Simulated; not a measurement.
**BrFH₂SSi with the probe Na+: a probe moved round a molecule**

How does the energy of BrFH₂SSi (SMILES F[SiH](S)Br) with the probe Na+ change over two coordinates at once? A grid of runs gives the map.

Method: RKS B3LYP-D4/def2-SVP; program: unnamed code.

### 1 Where the work starts

SMILES `F[SiH](S)Br`, 6 atoms, charge 0, spin multiplicity 1.

Atoms are counted from 1 here; the program's logs count them from 0.

Bond lengths: F1–Si2 1.634 Å, Si2–S3 2.134 Å, Si2–Br4 2.218 Å, Si2–H5 1.494 Å, S3–H6 1.366 Å. Angles: F1–Si2–S3 111.1°, F1–Si2–Br4 109.3°, F1–Si2–H5 106.1°, S3–Si2–Br4 105.8°, S3–Si2–H5 114.3°, Br4–Si2–H5 110.3°, Si2–S3–H6 93.0°.

As a file:

```mol
BrFH2SSi
  3D, bonds by distance, orders not assigned

  6  5  0  0  0  0  0  0  0  0999 V2000
   -0.0879   -1.5710   -0.8431 F   0  0
   -0.1629    0.0023   -0.4099 Si  0  0
    0.2174    0.2432    1.6757 S   0  0
   -2.2229    0.7550   -0.7393 Br  0  0
    0.7993    0.7223   -1.2970 H   0  0
    1.4992   -0.2157    1.5674 H   0  0
  1  2  8  0
  2  3  8  0
  2  4  8  0
  2  5  8  0
  3  6  8  0
M  END
```

This geometry comes from a loose relaxation at PBE in a small basis, which is not shown.

### 2 Geometry optimisation

input.yaml

```yaml
crystal:
  periodic: [false, false, false]
  atoms:
    - { symbol: F, position_ang: [-0.087927, -1.570993, -0.84315] }
    - { symbol: Si, position_ang: [-0.162875, 0.002308, -0.409932] }
    - { symbol: S, position_ang: [0.217422, 0.243229, 1.675739] }
    - { symbol: Br, position_ang: [-2.222939, 0.754967, -0.739283] }
    - { symbol: H, position_ang: [0.799313, 0.722311, -1.296974] }
    - { symbol: H, position_ang: [1.499206, -0.215722, 1.5674] }
basis:
  gaussian: { orbitals: def2-SVP }
hamiltonian:
  xc: { name: B3LYP }
  dispersion: d4
output:
  forces: true
relax:
  f_tol: 0.003
  max_steps: 120
```

Started as:

```bash
$ dft run input.yaml --threads 1 --pin off --max-ram 2560MiB --backend cpu --events-out ev --progress --plain --runs-dir out
```

Standard output:

```text
Warning: RAYON_NUM_THREADS=1 ignored (pool sized by the plan → 1); use --threads N
The last accepted step is kept in <dir> (removed where the run ends without a failure and the disk answers)
Engine: dft, x86_64-unknown-linux-gnu
Functional definition: B3LYP
  parameter a0 = 0.2
  parameter ax = 0.72
  parameter ac = 0.81
  exchange = (1 - a0 - ax)*slater_x + ax*b88_x + a0*exact_x
  correlation = (1 - ac)*vwn_rpa_c + ac*lyp_c
918 factors; integrals over basis functions are off by at most 4.2e-4 eV
mean field evaluation 1: about -91495.7922 eV, gradient 3.2e1 eV
mean field evaluation 2: about -91493.0208 eV, gradient 5.4e1 eV
mean field evaluation 4: about -91497.4907 eV, gradient 1.4e0 eV
mean field evaluation 8: about -91497.5012 eV, gradient 1.6e-2 eV
mean field -91497.50124619 eV, -3362.4711515636 hartree, gradient 4.5e-5 eV, S^2 0.000000; 0 other end points of the search recorded, 0 dependent functions left out
the calculation of the forces begins
reference -91497.50147173 eV, -3362.4711598521 hartree; 38, 38 occupied and 54, 54 virtual orbitals, 918 factors
relax step   1: F+E_penalty+E_count = -91497.79205570 eV  Δ(F+E_penalty+E_count) = +0.000e0 eV  max|allowed force component| = 3.999e-1 eV/Å  Δτ_max = 0.0000 Å  (24 SCF iters, accepted)
these checks for a lower state are left out or cut short: starts, cluster_reference, orbital_swaps, neighbouring_geometries, increment
918 factors; integrals over basis functions are off by at most 4.2e-4 eV
mean field evaluation 16: about -91497.5011 eV, gradient 3.1e-3 eV
mean field -91497.50621150 eV, -3362.4713340355 hartree, gradient 7.1e-5 eV, S^2 0.000000; 0 other end points of the search recorded, 0 dependent functions left out
the calculation of the forces begins
reference -91497.50643767 eV, -3362.4713423470 hartree; 38, 38 occupied and 54, 54 virtual orbitals, 918 factors
relax step   2: F+E_penalty+E_count = -91497.79657017 eV  Δ(F+E_penalty+E_count) = -4.514e-3 eV  max|allowed force component| = 2.223e-1 eV/Å  Δτ_max = 0.0211 Å  (26 SCF iters, accepted)
these checks for a lower state are left out or cut short: starts, cluster_reference, orbital_swaps, neighbouring_geometries, increment
918 factors; integrals over basis functions are off by at most 4.2e-4 eV
mean field -91497.50766994 eV, -3362.4713876322 hartree, gradient 7.1e-5 eV, S^2 0.000000; 0 other end points of the search recorded, 0 dependent functions left out
the calculation of the forces begins
reference -91497.50789576 eV, -3362.4713959308 hartree; 38, 38 occupied and 54, 54 virtual orbitals, 918 factors
relax step   3: F+E_penalty+E_count = -91497.79847219 eV  Δ(F+E_penalty+E_count) = -1.902e-3 eV  max|allowed force component| = 1.057e-1 eV/Å  Δτ_max = 0.0177 Å  (26 SCF iters, accepted)
these checks for a lower state are left out or cut short: starts, cluster_reference, orbital_swaps, neighbouring_geometries, increment
918 factors; integrals over basis functions are off by at most 4.2e-4 eV
mean field -91497.50776678 eV, -3362.4713911910 hartree, gradient 1.3e-5 eV, S^2 0.000000; 0 other end points of the search recorded, 0 dependent functions left out
the calculation of the forces begins
reference -91497.50799258 eV, -3362.4713994889 hartree; 38, 38 occupied and 54, 54 virtual orbitals, 918 factors
relax step   4: F+E_penalty+E_count = -91497.79861897 eV  Δ(F+E_penalty+E_count) = -1.468e-4 eV  max|allowed force component| = 3.205e-2 eV/Å  Δτ_max = 0.0026 Å  (22 SCF iters, accepted)
these checks for a lower state are left out or cut short: starts, cluster_reference, orbital_swaps, neighbouring_geometries, increment
918 factors; integrals over basis functions are off by at most 4.2e-4 eV
mean field evaluation 32: about -91497.5076 eV, gradient 2.3e-1 eV
mean field -91497.50780915 eV, -3362.4713927479 hartree, gradient 9.2e-6 eV, S^2 0.000000; 0 other end points of the search recorded, 0 dependent functions left out
the calculation of the forces begins
reference -91497.50803495 eV, -3362.4714010458 hartree; 38, 38 occupied and 54, 54 virtual orbitals, 918 factors
relax step   5: F+E_penalty+E_count = -91497.79863749 eV  Δ(F+E_penalty+E_count) = -1.852e-5 eV  max|allowed force component| = 1.364e-2 eV/Å  Δτ_max = 0.0051 Å  (23 SCF iters, accepted)
these checks for a lower state are left out or cut short: starts, cluster_reference, orbital_swaps, neighbouring_geometries, increment
918 factors; integrals over basis functions are off by at most 4.2e-4 eV
mean field -91497.50780580 eV, -3362.4713926250 hartree, gradient 1.9e-5 eV, S^2 0.000000; 0 other end points of the search recorded, 0 dependent functions left out
the calculation of the forces begins
reference -91497.50803159 eV, -3362.4714009224 hartree; 38, 38 occupied and 54, 54 virtual orbitals, 918 factors
relax step   6: F+E_penalty+E_count = -91497.79864593 eV  Δ(F+E_penalty+E_count) = -8.442e-6 eV  max|allowed force component| = 1.318e-3 eV/Å  Δτ_max = 0.0010 Å  (19 SCF iters, accepted)
918 factors; integrals over basis functions are off by at most 4.2e-4 eV
mean field -91497.50780580 eV, -3362.4713926250 hartree, gradient 1.9e-5 eV, S^2 0.000000; 1 other end points of the search recorded, 0 dependent functions left out
the calculation of the forces begins
reference -91497.50803159 eV, -3362.4714009224 hartree; 38, 38 occupied and 54, 54 virtual orbitals, 918 factors
Total energy: -91497.79887172 eV, -3362.4820891001 hartree
Atom 0 at    -0.096138    -1.559589    -0.839454 Å, force     0.000089     0.000445    -0.000943 eV/Å
Atom 1 at    -0.162434     0.002433    -0.410935 Å, force     0.000141     0.000383    -0.000443 eV/Å
Atom 2 at     0.225702     0.233960     1.670717 Å, force     0.000016     0.000475     0.000723 eV/Å
Atom 3 at    -2.220609     0.751305    -0.750062 Å, force    -0.000964    -0.000140     0.000181 eV/Å
Atom 4 at     0.792280     0.717591    -1.284820 Å, force     0.000554    -0.001318     0.000679 eV/Å
Atom 5 at     1.503398    -0.209599     1.568354 Å, force     0.000164     0.000155    -0.000198 eV/Å
Dipole moment:     0.343107     0.124050     0.023380 e Å
```

It took 15 s on 1 thread of Intel Xeon 6975P-C (Granite Rapids), shared host; peak memory 0.21 GiB.

The steps of the relaxation:

```csv
step,energy from step 1 (eV),largest force component (eV/Å)
1,0.0000,0.3999
2,-0.0045,0.2223
3,-0.0064,0.1057
4,-0.0066,0.0320
5,-0.0066,0.0136
6,-0.0066,0.0013
```

Distances of close pairs at the start and the end, largest changes first:

```csv
bond,before (Å),after (Å),change (Å)
Si2–H5,1.494,1.479,-0.015
F1–Si2,1.634,1.621,-0.012
S3–H6,1.366,1.356,-0.009
Si2–S3,2.134,2.130,-0.004
Si2–Br4,2.218,2.216,-0.002
```

### 3 Setting up the map

The probe is moved over a plane parallel to the molecule's main plane, 4.25 Å above it (x and y are the axes of that plane, centred on the molecule).

The axes are (1) x of the probe's Na atom: 15 values from −3.99 Å; (2) y of the probe's Na atom: 11 values from −2.85 Å.

Nothing else is relaxed (molecule and probe rigid). Energies count from molecule and probe far apart, each relaxed in its own basis (no counterpoise correction). Points are written as (first, second).

The probe Na+ moves over a plane: parallel to the molecule's main plane, 4.25 Å above it. The molecule is turned into the frame of its main axes, as the inputs below show.

Below, 3 of the grid's runs; all are launched alike.

### 4 Grid point (−0.57 Å, −1.14 Å)

input.yaml

```yaml
crystal:
  periodic: [false, false, false]
  atoms:
    - { symbol: F, position_ang: [0.085299, 1.656333, -0.217882] }
    - { symbol: Si, position_ang: [0.042391, 0.202094, 0.497159] }
    - { symbol: S, position_ang: [1.674564, -1.00644, -0.145484] }
    - { symbol: Br, position_ang: [-1.802254, -0.851987, -0.133794] }
    - { symbol: H, position_ang: [0.015277, 0.452234, 1.954313] }
    - { symbol: H, position_ang: [2.606242, -0.194348, 0.413274] }
    - { symbol: Na, position_ang: [-0.57, -1.14, 4.25] }
total_charge: 1
basis:
  gaussian: { orbitals: def2-SVP }
hamiltonian:
  xc: { name: B3LYP }
  dispersion: d4
output:
  forces: true
```

Started as:

```bash
$ dft run input.yaml --threads 1 --pin off --max-ram 2560MiB --backend cpu --events-out ev --progress --plain --runs-dir out
```

Standard output:

```text
Warning: RAYON_NUM_THREADS=1 ignored (pool sized by the plan → 1); use --threads N
[... 7 set-up lines as earlier in the session ...]
995 factors; integrals over basis functions are off by at most 1.1e-3 eV
mean field evaluation 1: about -95900.6044 eV, gradient 5.9e1 eV
mean field evaluation 2: about -95840.6723 eV, gradient 1.7e2 eV
mean field evaluation 4: about -95906.5388 eV, gradient 9.8e0 eV
mean field evaluation 8: about -95906.7860 eV, gradient 6.8e-1 eV
mean field evaluation 16: about -95906.7875 eV, gradient 8.4e-5 eV
mean field -95906.78753173 eV, -3524.5094338357 hartree, gradient 8.4e-5 eV, S^2 0.000000; 0 other end points of the search recorded, 0 dependent functions left out
the calculation of the forces begins
reference -95906.78784843 eV, -3524.5094454740 hartree; 43, 43 occupied and 64, 64 virtual orbitals, 995 factors
Total energy: -95907.24520731 eV, -3524.5262531029 hartree
Atom 0 at     0.085299     1.656333    -0.217882 Å, force    -0.042974    -0.267870     0.384257 eV/Å
Atom 1 at     0.042391     0.202094     0.497159 Å, force     0.165750     0.143288    -1.163762 eV/Å
Atom 2 at     1.674564    -1.006440    -0.145484 Å, force    -0.180296     0.030261     0.314025 eV/Å
Atom 3 at    -1.802254    -0.851987    -0.133794 Å, force     0.075896     0.023903     0.312608 eV/Å
Atom 4 at     0.015277     0.452234     1.954313 Å, force    -0.065994    -0.024486     0.469711 eV/Å
Atom 5 at     2.606242    -0.194348     0.413274 Å, force     0.049270     0.033129    -0.044536 eV/Å
Atom 6 at    -0.570000    -1.140000     4.250000 Å, force    -0.001651     0.061775    -0.272303 eV/Å
Dipole moment:     0.176901    -0.642538     3.574629 e Å
```

Run time: 3.4 s. Hardware: 1 thread of Intel Xeon 6975P-C (Granite Rapids), shared host; peak memory 0.25 GiB.

That is −26.5 kJ/mol from the zero.

### 5 Grid point (0.57 Å, −1.14 Å)

Edit input.yaml of step 4 so:

```diff
@@ -9,3 +9,3 @@
     - { symbol: H, position_ang: [2.606242, -0.194348, 0.413274] }
-    - { symbol: Na, position_ang: [-0.57, -1.14, 4.25] }
+    - { symbol: Na, position_ang: [0.57, -1.14, 4.25] }
 total_charge: 1
```

Started as:

```bash
$ dft run input.yaml --threads 1 --pin off --max-ram 2560MiB --backend cpu --events-out ev --progress --plain --runs-dir out
```

Standard output:

```text
Warning: RAYON_NUM_THREADS=1 ignored (pool sized by the plan → 1); use --threads N
[... 7 set-up lines as earlier in the session ...]
995 factors; integrals over basis functions are off by at most 1.1e-3 eV
mean field evaluation 1: about -95900.5765 eV, gradient 5.9e1 eV
mean field evaluation 2: about -95840.4200 eV, gradient 1.7e2 eV
mean field evaluation 4: about -95906.5155 eV, gradient 9.9e0 eV
mean field evaluation 8: about -95906.7634 eV, gradient 6.7e-1 eV
mean field evaluation 16: about -95906.7648 eV, gradient 8.5e-5 eV
mean field -95906.76483704 eV, -3524.5085998210 hartree, gradient 8.5e-5 eV, S^2 0.000000; 0 other end points of the search recorded, 0 dependent functions left out
the calculation of the forces begins
reference -95906.76515158 eV, -3524.5086113805 hartree; 43, 43 occupied and 64, 64 virtual orbitals, 995 factors
Total energy: -95907.22500843 eV, -3524.5255108079 hartree
Atom 0 at     0.085299     1.656333    -0.217882 Å, force     0.035137    -0.278138     0.381118 eV/Å
Atom 1 at     0.042391     0.202094     0.497159 Å, force    -0.274605     0.154805    -1.172989 eV/Å
Atom 2 at     1.674564    -1.006440    -0.145484 Å, force    -0.062916    -0.040101     0.408818 eV/Å
Atom 3 at    -1.802254    -0.851987    -0.133794 Å, force     0.221169     0.088405     0.274204 eV/Å
Atom 4 at     0.015277     0.452234     1.954313 Å, force     0.047178    -0.025379     0.470820 eV/Å
Atom 5 at     2.606242    -0.194348     0.413274 Å, force     0.070279     0.055681    -0.084202 eV/Å
Atom 6 at     0.570000    -1.140000     4.250000 Å, force    -0.036241     0.044728    -0.277769 eV/Å
Dipole moment:     1.048619    -0.639838     3.563455 e Å
```

Run time: 3.5 s. Hardware: 1 thread of Intel Xeon 6975P-C (Granite Rapids), shared host; peak memory 0.25 GiB.

That is −24.5 kJ/mol from the zero.

### 6 The run at (−1.14 Å, 0.00 Å)

Edit input.yaml of step 5 so:

```diff
@@ -9,3 +9,3 @@
     - { symbol: H, position_ang: [2.606242, -0.194348, 0.413274] }
-    - { symbol: Na, position_ang: [0.57, -1.14, 4.25] }
+    - { symbol: Na, position_ang: [-1.14, 0.0, 4.25] }
 total_charge: 1
```

Started as:

```bash
$ dft run input.yaml --threads 1 --pin off --max-ram 2560MiB --backend cpu --events-out ev --progress --plain --runs-dir out
```

Standard output:

```text
Warning: RAYON_NUM_THREADS=1 ignored (pool sized by the plan → 1); use --threads N
[... 7 set-up lines as earlier in the session ...]
995 factors; integrals over basis functions are off by at most 1.1e-3 eV
mean field evaluation 1: about -95900.6710 eV, gradient 5.9e1 eV
mean field evaluation 2: about -95862.6014 eV, gradient 1.5e2 eV
mean field evaluation 4: about -95906.6355 eV, gradient 8.5e0 eV
mean field evaluation 8: about -95906.8192 eV, gradient 1.1e-1 eV
mean field evaluation 16: about -95906.8193 eV, gradient 1.9e-5 eV
mean field -95906.81925639 eV, -3524.5105996952 hartree, gradient 1.9e-5 eV, S^2 0.000000; 0 other end points of the search recorded, 0 dependent functions left out
the calculation of the forces begins
reference -95906.81957927 eV, -3524.5106115611 hartree; 43, 43 occupied and 64, 64 virtual orbitals, 995 factors
Total energy: -95907.27557514 eV, -3524.5273691000 hartree
Atom 0 at     0.085299     1.656333    -0.217882 Å, force    -0.076160    -0.195653     0.429709 eV/Å
Atom 1 at     0.042391     0.202094     0.497159 Å, force     0.317669    -0.140017    -1.342610 eV/Å
Atom 2 at     1.674564    -1.006440    -0.145484 Å, force    -0.242578     0.123094     0.311094 eV/Å
Atom 3 at    -1.802254    -0.851987    -0.133794 Å, force     0.051968     0.104300     0.336121 eV/Å
Atom 4 at     0.015277     0.452234     1.954313 Å, force    -0.120829     0.085885     0.553371 eV/Å
Atom 5 at     2.606242    -0.194348     0.413274 Å, force     0.050151     0.027284    -0.042659 eV/Å
Atom 6 at    -1.140000     0.000000     4.250000 Å, force     0.019778    -0.004893    -0.245025 eV/Å
Dipole moment:    -0.256619     0.239065     3.539997 e Å
```

Run time: 3.4 s. Hardware: 1 thread of Intel Xeon 6975P-C (Granite Rapids), shared host; peak memory 0.25 GiB.

That is −29.4 kJ/mol from the zero.

### 7 The map

165 points were computed. Energies in kJ/mol, from molecule and probe far apart, each relaxed in its own basis (no counterpoise correction):

```tsv
y of the probe's Na atom (Å) ↓, x of the probe's Na atom (Å) →	−3.99	−3.42	−2.85	−2.28	−1.71	−1.14	−0.57	0.00	0.57	1.14	1.71	2.28	2.85	3.42	3.99
2.85	−4.1	−4.9	−5.9	−7.3	−8.8	−10.2	−10.8	−10.2	−7.9	−4.4	−0.4	3.4	6.3	8.3	9.4
2.28	−5.5	−6.8	−8.4	−10.5	−12.9	−15.1	−16.3	−15.7	−12.9	−8.3	−3.0	2.0	6.0	8.6	10.0
1.71	−7.3	−9.1	−11.5	−14.3	−17.6	−20.6	−22.1	−21.3	−18.1	−12.8	−6.3	−0.1	4.9	8.2	10.1
1.14	−9.3	−11.8	−14.8	−18.3	−22.2	−25.3	−26.0	−23.9	−21.6	−16.9	−9.9	−2.8	3.0	7.1	9.6
0.57	−11.2	−14.3	−17.8	−21.7	−25.6	−28.2	−26.5	−21.4	−21.9	−19.8	−13.3	−5.9	0.4	5.2	8.3
0.00	−12.8	−16.3	−20.0	−23.7	−27.2	−29.4	−28.3	−24.2	−24.3	−21.8	−15.9	−9.0	−2.5	2.7	6.5
−0.57	−13.7	−17.3	−20.9	−24.1	−26.9	−28.7	−29.0	−27.8	−26.0	−22.6	−17.5	−11.4	−5.3	0.1	4.3
−1.14	−13.6	−17.1	−20.4	−23.1	−25.0	−26.2	−26.5	−26.0	−24.5	−21.9	−17.9	−12.9	−7.4	−2.1	2.3
−1.71	−12.7	−15.8	−18.6	−20.8	−22.1	−22.6	−22.7	−22.4	−21.5	−19.9	−17.1	−13.2	−8.4	−3.5	0.8
−2.28	−11.1	−13.7	−16.0	−17.7	−18.5	−18.7	−18.6	−18.4	−18.0	−17.1	−15.2	−12.1	−8.2	−3.9	0.0
−2.85	−9.2	−11.2	−13.0	−14.2	−14.8	−14.8	−14.6	−14.4	−14.3	−13.7	−12.4	−10.1	−6.9	−3.4	−0.2
```

The largest force on an atom (eV/Å) at each point:

| y of the probe's Na atom (Å) ↓, x of the probe's Na atom (Å) → | −3.99 | −3.42 | −2.85 | −2.28 | −1.71 | −1.14 | −0.57 | 0.00 | 0.57 | 1.14 | 1.71 | 2.28 | 2.85 | 3.42 | 3.99 |
| --- | --- | --- | --- | --- | --- | --- | --- | --- | --- | --- | --- | --- | --- | --- | --- |
| 2.85 | 0.56 | 0.63 | 0.71 | 0.80 | 0.91 | 1.02 | 1.10 | 1.14 | 1.12 | 1.06 | 0.97 | 0.86 | 0.77 | 0.68 | 0.61 |
| 2.28 | 0.60 | 0.67 | 0.76 | 0.88 | 1.02 | 1.16 | 1.28 | 1.33 | 1.31 | 1.22 | 1.09 | 0.95 | 0.83 | 0.73 | 0.65 |
| 1.71 | 0.64 | 0.72 | 0.81 | 0.95 | 1.12 | 1.30 | 1.45 | 1.51 | 1.48 | 1.37 | 1.20 | 1.03 | 0.88 | 0.77 | 0.69 |
| 1.14 | 0.68 | 0.75 | 0.85 | 1.00 | 1.20 | 1.41 | 1.58 | 1.67 | 1.62 | 1.47 | 1.28 | 1.08 | 0.92 | 0.81 | 0.72 |
| 0.57 | 0.71 | 0.78 | 0.88 | 1.02 | 1.22 | 1.44 | 1.66 | 1.78 | 1.71 | 1.51 | 1.30 | 1.10 | 0.95 | 0.83 | 0.74 |
| 0.00 | 0.73 | 0.80 | 0.89 | 1.01 | 1.18 | 1.39 | 1.59 | 1.72 | 1.63 | 1.45 | 1.26 | 1.08 | 0.95 | 0.85 | 0.76 |
| −0.57 | 0.75 | 0.81 | 0.88 | 0.97 | 1.10 | 1.26 | 1.40 | 1.47 | 1.44 | 1.32 | 1.17 | 1.04 | 0.94 | 0.85 | 0.77 |
| −1.14 | 0.74 | 0.80 | 0.86 | 0.91 | 0.99 | 1.09 | 1.18 | 1.23 | 1.21 | 1.14 | 1.06 | 0.98 | 0.91 | 0.85 | 0.77 |
| −1.71 | 0.72 | 0.78 | 0.82 | 0.85 | 0.88 | 0.92 | 0.97 | 1.00 | 1.00 | 0.98 | 0.95 | 0.92 | 0.87 | 0.82 | 0.75 |
| −2.28 | 0.69 | 0.73 | 0.77 | 0.78 | 0.79 | 0.79 | 0.80 | 0.81 | 0.83 | 0.84 | 0.85 | 0.84 | 0.82 | 0.77 | 0.71 |
| −2.85 | 0.64 | 0.68 | 0.70 | 0.71 | 0.70 | 0.68 | 0.67 | 0.68 | 0.70 | 0.73 | 0.75 | 0.76 | 0.74 | 0.71 | 0.66 |

On the same grid, charge on the probe (e):

```csv
"y of the probe's Na atom (Å) ↓, x of the probe's Na atom (Å) →",−3.99,−3.42,−2.85,−2.28,−1.71,−1.14,−0.57,0.00,0.57,1.14,1.71,2.28,2.85,3.42,3.99
2.85,0.996,0.994,0.991,0.987,0.982,0.976,0.971,0.969,0.970,0.975,0.982,0.988,0.992,0.995,0.997
2.28,0.993,0.990,0.986,0.980,0.971,0.962,0.955,0.952,0.954,0.961,0.971,0.981,0.988,0.993,0.996
1.71,0.990,0.985,0.979,0.970,0.958,0.946,0.940,0.938,0.939,0.945,0.957,0.971,0.982,0.989,0.993
1.14,0.986,0.980,0.971,0.959,0.945,0.934,0.932,0.933,0.931,0.932,0.943,0.960,0.974,0.983,0.990
0.57,0.982,0.974,0.964,0.950,0.935,0.925,0.926,0.928,0.924,0.921,0.931,0.948,0.965,0.977,0.985
0.00,0.978,0.969,0.959,0.945,0.930,0.919,0.917,0.918,0.913,0.912,0.923,0.940,0.956,0.970,0.981
−0.57,0.977,0.967,0.957,0.945,0.932,0.921,0.915,0.911,0.909,0.911,0.921,0.936,0.951,0.965,0.977
−1.14,0.977,0.968,0.959,0.949,0.940,0.932,0.924,0.919,0.917,0.919,0.926,0.937,0.950,0.963,0.975
−1.71,0.979,0.971,0.963,0.957,0.951,0.946,0.941,0.936,0.933,0.933,0.936,0.942,0.952,0.964,0.976
−2.28,0.983,0.976,0.970,0.965,0.962,0.959,0.956,0.953,0.949,0.946,0.947,0.951,0.959,0.968,0.978
−2.85,0.987,0.982,0.977,0.974,0.972,0.970,0.968,0.966,0.962,0.959,0.959,0.961,0.967,0.975,0.983
```

### 8 Outcome

```
                       quantity                                                                               value
                   lowest point                             (−1.14 Å, 0.00 Å) [nearest 1 H at 2.61 Å], −29.4 kJ/mol
         highest computed point                                      (3.99 Å, 1.71 Å), 39.5 kJ/mol above the lowest
largest force on an atom (eV/Å)     0.56 at (−3.99 Å, 2.85 Å) to 1.78 at (0.00 Å, 0.57 Å); 1.39 at the lowest point
        charge on the probe (e)  0.909 at (0.57 Å, −0.57 Å) to 0.997 at (3.99 Å, 2.85 Å); 0.919 at the lowest point
        time for the whole task                                                    9.5 min on 1 thread, shared host
```

**Reading.** The lowest computed point is at (−1.14 Å, 0.00 Å) [nearest 1 H at 2.61 Å], −29.4 kJ/mol from molecule and probe far apart, each relaxed in its own basis (no counterpoise correction). The grid is coarse, so the lowest point of the scanned range may lie between grid points; coordinates that were held can hide deeper minima. No other kind of well shows on this grid. The highest computed point, (3.99 Å, 1.71 Å), lies 39.5 kJ/mol above the lowest. Near the minimum the curvatures are about 0.051 and 0.13 eV/Å² along the soft and the stiff direction. No counterpoise correction was made, so wells between separate parts tend to come out somewhat too deep.
